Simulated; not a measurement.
# CHClFSi: the cost of one run

Method: RKS PBE-D4/def2-SVP.

## 1. The system as given

Bond lengths: C1–Si2 1.716 Å, Si2–F3 1.682 Å, Si2–Cl4 2.166 Å, C1–H5 1.108 Å. Angles: C1–Si2–F3 151.2°, C1–Si2–Cl4 115.4°, F3–Si2–Cl4 93.4°, Si2–C1–H5 112.7°.

As a file:

```xyz
5

C    -0.6177   -0.1114    1.2793
Si    0.1525    0.0162   -0.2488
F     1.5288   -0.0343   -1.2148
Cl   -1.1558    0.4759   -1.9126
H     0.0922   -0.3465    2.0970
```

## 2. Preparing the start

Input file input.yaml:

```yaml
crystal:
  periodic: [false, false, false]
  atoms:
    - { symbol: C, position_ang: [-0.61769, -0.11141, 1.27927] }
    - { symbol: Si, position_ang: [0.15255, 0.0162, -0.24879] }
    - { symbol: F, position_ang: [1.52876, -0.03427, -1.21481] }
    - { symbol: Cl, position_ang: [-1.15584, 0.47595, -1.91261] }
    - { symbol: H, position_ang: [0.0922, -0.34647, 2.09695] }
total_charge: -1
basis:
  gaussian: { orbitals: def2-SVP }
hamiltonian:
  xc: pbe
  dispersion: d4
relax:
  f_tol: 0.02
  max_steps: 40
scf:
  lower_state_search: "off"
```

Started as:

```console
> dft run input.yaml --threads 1 --pin off --max-ram 2048MiB --backend cpu --events-out ev --progress --plain --runs-dir out
```

**Question.** How long does this run take on 1 thread of Arm Neoverse V2, shared host, and how much memory does it need?

About 7.3 s, with a peak of 0.14 GiB.
